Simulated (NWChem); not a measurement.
# the pair MgNH2Cl···C2H2S, step by step

Wanted: the energy (singlet C2H4ClMgNS, BLYP-D3(BJ)/pcseg-1), then a single-point energy (singlet MgNH2Cl, BLYP-D3(BJ)/pcseg-1), then a single-point energy (singlet C2H2S, BLYP-D3(BJ)/pcseg-1), then the energy (singlet MgNH2Cl, BLYP-D3(BJ)/pcseg-1), then a single-point energy (singlet C2H2S, BLYP-D3(BJ)/pcseg-1) of C2H4ClMgNS and its partners. 

The results are computed with NWChem 7.3.0.

### 1 Starting point

C2H4ClMgNS has 10 atoms, charge 0, and is taken as a singlet. The two molecules were placed rigidly side by side, at 0.9 times their contact distance; the pair isn't optimised.

Bond lengths: N1–Mg2 1.874 Å, Mg2–Cl3 2.184 Å, C6–C7 1.204 Å, C7–S8 1.679 Å, N1–H4 1.009 Å, N1–H5 1.009 Å, C6–H9 1.064 Å, S8–H10 1.346 Å. Angles: N1–Mg2–Cl3 180.0°, C6–C7–S8 175.2°, Mg2–N1–H4 126.3°, Mg2–N1–H5 126.3°, C7–C6–H9 179.3°, C7–S8–H10 96.7°, H4–N1–H5 107.3°.

### 2 A single-point energy at BLYP-D3(BJ)/pcseg-1 (run 1)

Input file work.nw:

```
start work
memory stack 880 mb heap 220 mb global 1100 mb
geometry units bohr noautosym nocenter noautoz
  N     -1.18614329     1.05696162    -0.82452530
  Mg     1.16127450    -1.03383137     0.80555245
  Cl     3.89721998    -3.46968834     2.70529413
  H     -1.50739674     2.89849972    -0.45319412
  H     -2.36495445     0.54805837    -2.23312716
  C      5.05743623    -2.87251599     9.47563481
  C      3.10068152    -3.64048179     8.60713558
  S      0.26019639    -4.48027608     7.46787639
  H      6.79891334    -2.21523145    10.23689208
  H      0.94117810    -6.78545849     6.63690712
end
basis spherical bse
  * library pcseg-1
end
dft
  xc becke88 lyp
  disp vdw 4
  grid fine
  convergence energy 1e-08
  iterations 100
  mulliken
  print low
end
task dft energy
```

On the command line:

```sh
$ nwchem work.nw > work.out
```

The log of the run:

```text
[...]
 d= 0,ls=0.0,diis     1  -1191.6298571665 -1.53D+03  1.84D-02  9.76D-01     2.2
[...]
 d= 0,ls=0.0,diis    12  -1191.7437600872 -5.05D-09  5.15D-07  3.07D-09    21.0
         Total DFT energy =    -1191.743760087235
      One electron energy =    -2310.361923302719
           Coulomb energy =      874.460343371331
    Exchange-Corr. energy =      -89.675163940140
 Nuclear repulsion energy =      333.852888950920
    Dispersion correction =       -0.019905166627
[...]
      Total Density - Mulliken Population Analysis
     ---------------------------------------------
    Atom       Charge   Shell Charges
 -----------   ------   -------------------------------------------------------
    1 N    7     7.84   1.99  0.80  0.73  2.49  1.82  0.01
    2 Mg  12    10.94   2.00  1.99  0.41 -0.01  6.00  0.55
    3 Cl  17    17.51   2.00  1.99  1.26  0.71  5.98  3.84  1.72  0.01
    4 H    1     0.86   0.73  0.10  0.03
    5 H    1     0.86   0.73  0.10  0.03
    6 C    6     6.18   1.99  0.73  0.72  2.08  0.63  0.02
    7 C    6     5.92   1.99  0.75  0.45  2.11  0.59  0.03
    8 S   16    16.04   2.00  1.99  1.25  0.59  5.98  3.25  0.88  0.10
    9 H    1     0.98   0.76  0.20  0.02
   10 H    1     0.87   0.72  0.13  0.02
[...]
```

Run time: 22 s. Hardware: 1 thread of Intel Xeon Platinum 8488C (Sapphire Rapids), shared host; peak memory 0.13 GiB.

### 3 MgNH2Cl: the energy at BLYP-D3(BJ)/pcseg-1 (run 2)

Input file clh2mgn.nw:

```
start clh2mgn
title "ClH2MgN"
memory total 2200 mb

geometry units angstroms noautosym nocenter noautoz
   N       -0.627680       0.559320      -0.436320
   Mg       0.614520      -0.547080       0.426280
   Cl       2.062320      -1.836080       1.431580
   H       -0.797680       1.533820      -0.239820
   H       -1.251480       0.290020      -1.181720
end

basis spherical bse
   * library pcseg-1
end

dft
   xc becke88 lyp
   disp vdw 4
   grid fine
   convergence energy 1e-08
   maxiter 100
   mulliken
   print low
end

task dft energy
```

On the command line:

```sh
$ nwchem clh2mgn.nw > clh2mgn.out
```

The log of the run:

```text
[...]
 d= 0,ls=0.0,diis     1   -716.2065848650 -8.21D+02  3.04D-02  5.68D-01     0.6
[...]
 d= 0,ls=0.0,diis    10   -716.2730995898 -6.85D-09  6.45D-07  8.82D-10     3.8
         Total DFT energy =     -716.273099589838
      One electron energy =    -1200.705159143618
           Coulomb energy =      431.878895995144
    Exchange-Corr. energy =      -52.479770246935
 Nuclear repulsion energy =      105.039120954860
    Dispersion correction =       -0.006187149289
[...]
      Total Density - Mulliken Population Analysis
     ---------------------------------------------
    Atom       Charge   Shell Charges
 -----------   ------   -------------------------------------------------------
    1 N    7     7.84   1.99  0.80  0.73  2.49  1.81  0.01
    2 Mg  12    10.94   2.00  1.99  0.41 -0.02  6.00  0.56
    3 Cl  17    17.51   2.00  1.99  1.26  0.70  5.99  3.84  1.72  0.01
    4 H    1     0.86   0.73  0.10  0.03
    5 H    1     0.86   0.73  0.10  0.03
[...]
```

Wall time 4.5 s (1 thread of Intel Xeon Platinum 8488C (Sapphire Rapids), shared host); peak memory 0.12 GiB.

### 4 C2H2S: a single-point energy at BLYP-D3(BJ)/pcseg-1 (run 3)

Input file m1.nw:

```
start m1
title "C2H2S"
memory stack 880 mb heap 220 mb global 1100 mb
geometry units au noautosym nocenter noautoz
   C    5.05743623  -2.87251599   9.47563481
   C    3.10068152  -3.64048179   8.60713558
   S    0.26019639  -4.48027608   7.46787639
   H    6.79891334  -2.21523145  10.23689208
   H    0.94117810  -6.78545849   6.63690712
end
basis spherical bse
   * library pcseg-1
end
dft
   xc becke88 lyp
   disp vdw 4
   grid fine
   convergence energy 1e-08
   maxiter 100
   mulliken
   print low
end
task dft energy
```

On the command line:

```sh
$ nwchem m1.nw > m1.out
```

The log of the run:

```text
[...]
 d= 0,ls=0.0,diis     1   -475.4263030055 -5.54D+02  1.96D-02  4.00D-01     0.6
[...]
 d= 0,ls=0.0,diis    11   -475.4733160740 -1.65D-09  2.86D-07  2.11D-10     4.9
         Total DFT energy =     -475.473316074043
      One electron energy =     -809.635416913549
           Coulomb energy =      292.349116918139
    Exchange-Corr. energy =      -37.179706609641
 Nuclear repulsion energy =       78.999509716207
    Dispersion correction =       -0.006819185198
[...]
      Total Density - Mulliken Population Analysis
     ---------------------------------------------
    Atom       Charge   Shell Charges
 -----------   ------   -------------------------------------------------------
    1 C    6     6.19   1.99  0.73  0.72  2.08  0.63  0.02
    2 C    6     5.95   1.99  0.75  0.46  2.11  0.60  0.03
    3 S   16    16.01   2.00  1.99  1.26  0.59  5.98  3.24  0.85  0.10
    4 H    1     0.98   0.76  0.20  0.02
    5 H    1     0.88   0.73  0.13  0.02
[...]
```

It took 5.7 s on 1 thread of Intel Xeon Platinum 8488C (Sapphire Rapids), shared host; peak memory 0.12 GiB.

### 5 MgNH2Cl among ghost functions: the energy at BLYP-D3(BJ)/pcseg-1 (with ghost functions) (run 4)

Input file clh2mgn.nw:

```
start clh2mgn
title "ClH2MgN energy"
memory 2200 mb
geometry units angstrom noautosym nocenter noautoz
N    -0.627680    0.559320   -0.436320
Mg    0.614520   -0.547080    0.426280
Cl    2.062320   -1.836080    1.431580
H    -0.797680    1.533820   -0.239820
H    -1.251480    0.290020   -1.181720
bqC      2.676280    -1.520070     5.014290
bqC      1.640810    -1.926460     4.554700
bqS      0.137690    -2.370860     3.951830
bqH      3.597830    -1.172250     5.417130
bqH      0.498050    -3.590710     3.512100
end
basis spherical bse
N library pcseg-1
Mg library pcseg-1
Cl library pcseg-1
H library pcseg-1
bqC library C pcseg-1
bqS library S pcseg-1
bqH library H pcseg-1
end
dft
xc becke88 lyp
disp vdw 4
grid fine
convergence energy 1e-08
maxiter 100
mulliken
print low
end
task dft energy
```

On the command line:

```sh
$ nwchem clh2mgn.nw > clh2mgn.out
```

The log of the run:

```text
[...]
 d= 0,ls=0.0,diis     1   -716.2068298138 -8.21D+02  1.48D-02  5.70D-01     2.1
[...]
 d= 0,ls=0.0,diis    10   -716.2736131657 -7.35D-09  3.21D-07  9.49D-10    16.3
         Total DFT energy =     -716.273613165736
      One electron energy =    -1200.680564769590
           Coulomb energy =      431.851783303737
    Exchange-Corr. energy =      -52.477765505454
 Nuclear repulsion energy =      105.039120954860
    Dispersion correction =       -0.006187149289
[...]
      Total Density - Mulliken Population Analysis
     ---------------------------------------------
    Atom       Charge   Shell Charges
 -----------   ------   -------------------------------------------------------
    1 N    7     7.84   1.99  0.80  0.73  2.49  1.81  0.01
    2 Mg  12    10.94   2.00  1.99  0.41 -0.02  6.00  0.56
    3 Cl  17    17.51   2.00  1.99  1.26  0.70  5.98  3.84  1.72  0.01
    4 H    1     0.86   0.73  0.10  0.03
    5 H    1     0.86   0.73  0.10  0.03
    6 X    0     0.00  -0.00 -0.00  0.00  0.00  0.00  0.00
    7 X    0    -0.00   0.00  0.00 -0.00  0.00 -0.00 -0.00
    8 X    0    -0.00  -0.00 -0.00  0.00 -0.00  0.00 -0.00  0.00 -0.00
    9 X    0     0.00  -0.00  0.00 -0.00
   10 X    0     0.00   0.00  0.00 -0.00
[...]
```

Wall time 17 s (1 thread of Intel Xeon Platinum 8488C (Sapphire Rapids), shared host); peak memory 0.13 GiB.

### 6 C2H2S among ghost functions: a single-point energy at BLYP-D3(BJ)/pcseg-1 (with ghost functions) (run 5)

Input file test.nw:

```
start test
memory 2200 mb
charge 0

geometry units bohr noautosym nocenter noautoz
  C      5.05743623    -2.87251599     9.47563481
  C      3.10068152    -3.64048179     8.60713558
  S      0.26019639    -4.48027608     7.46787639
  H      6.79891334    -2.21523145    10.23689208
  H      0.94117810    -6.78545849     6.63690712
  bqN     -1.186143     1.056962    -0.824525
  bqMg     1.161274    -1.033831     0.805552
  bqCl     3.897220    -3.469688     2.705294
  bqH     -1.507397     2.898500    -0.453194
  bqH     -2.364954     0.548058    -2.233127
end

basis spherical bse
  C library pcseg-1
  S library pcseg-1
  H library pcseg-1
  bqN library N pcseg-1
  bqMg library Mg pcseg-1
  bqCl library Cl pcseg-1
  bqH library H pcseg-1
end

dft
  xc becke88 lyp
  disp vdw 4
  grid fine
  convergence energy 1e-08
  iterations 100
  mulliken
  noprint "final vectors analysis"
end

task dft energy
```

On the command line:

```sh
$ nwchem test.nw > test.out
```

The log of the run:

```text
[...]
          Wavefunction type:  closed shell.
          No. of atoms     :    10
          No. of electrons :    30
[...]
          Charge           :     0
          Spin multiplicity:     1
[...]
          AO basis - number of functions:   108
[...]
              XC Information
              --------------
                    Becke 1988 Exchange Functional  1.000
              Lee-Yang-Parr Correlation Functional  1.000
[...]
 d= 0,ls=0.0,diis     1   -475.4264336657 -5.54D+02  1.02D-02  4.03D-01     1.9
[...]
 d= 0,ls=0.0,diis    11   -475.4736150746 -1.78D-09  1.40D-07  1.90D-10    18.1
         Total DFT energy =     -475.473615074585
      One electron energy =     -809.624203787701
           Coulomb energy =      292.336531654918
    Exchange-Corr. energy =      -37.178633472811
 Nuclear repulsion energy =       78.999509716207
    Dispersion correction =       -0.006819185198
[...]
      Total Density - Mulliken Population Analysis
     ---------------------------------------------
    Atom       Charge   Shell Charges
 -----------   ------   -------------------------------------------------------
    1 C    6     6.19   1.99  0.73  0.72  2.08  0.64  0.02
    2 C    6     5.94   1.99  0.75  0.46  2.11  0.60  0.03
    3 S   16    16.01   2.00  1.99  1.26  0.59  5.98  3.24  0.85  0.10
    4 H    1     0.98   0.76  0.20  0.02
    5 H    1     0.88   0.73  0.13  0.02
    6 X    0    -0.00   0.00  0.00 -0.00 -0.00  0.00 -0.00
    7 X    0     0.00   0.00  0.00  0.00  0.00  0.00  0.00
    8 X    0    -0.00   0.00  0.00  0.00 -0.00  0.00 -0.00 -0.00 -0.00
    9 X    0    -0.00  -0.00 -0.00 -0.00
   10 X    0    -0.00   0.00 -0.00 -0.00
[...]
```

It took 19 s on 1 thread of Intel Xeon Platinum 8488C (Sapphire Rapids), shared host; peak memory 0.13 GiB.

### 7 What came out

| quantity | value |
| --- | --- |
| run 1, BLYP-D3(BJ)/pcseg-1: total energy | -1191.74376 Eh |
| run 1, BLYP-D3(BJ)/pcseg-1: dispersion energy | -52.26 kJ/mol |
| MgNH2Cl: total energy | -716.27310 Eh |
| MgNH2Cl: dispersion energy | -16.24 kJ/mol |
| C2H2S: total energy | -475.47332 Eh |
| C2H2S: dispersion energy | -17.90 kJ/mol |
| MgNH2Cl among ghost functions: total energy | -716.27361 Eh |
| MgNH2Cl among ghost functions: dispersion energy | -16.24 kJ/mol |
| C2H2S among ghost functions: total energy | -475.47362 Eh |
| C2H2S among ghost functions: dipole moment | 0.95 D |
| C2H2S among ghost functions: dispersion energy | -17.90 kJ/mol |
| interaction energy of the rigid parts MgNH2Cl and C2H2S (parts in their own basis; closest atoms 3.14 Å apart) | 0.072 eV |
| interaction energy of the rigid parts MgNH2Cl and C2H2S (parts in the whole basis, counterpoise; closest atoms 3.14 Å apart) | 0.094 eV |

What this shows: The interaction energy of the rigid parts MgNH2Cl and C2H2S (parts in their own basis; closest atoms 3.14 Å apart) is 0.07 eV (7.0 kJ/mol): the parts repel at this shape. Without counterpoise this holds the superposition error of the basis. The interaction energy of the rigid parts MgNH2Cl and C2H2S (parts in the whole basis, counterpoise; closest atoms 3.14 Å apart) is 0.09 eV (9.1 kJ/mol): the parts repel at this shape. The basis-set superposition error is 2.1 kJ/mol. Mulliken charges (run 1, BLYP-D3(BJ)/pcseg-1) run from -0.84 on N1 to +1.06 on Mg2.
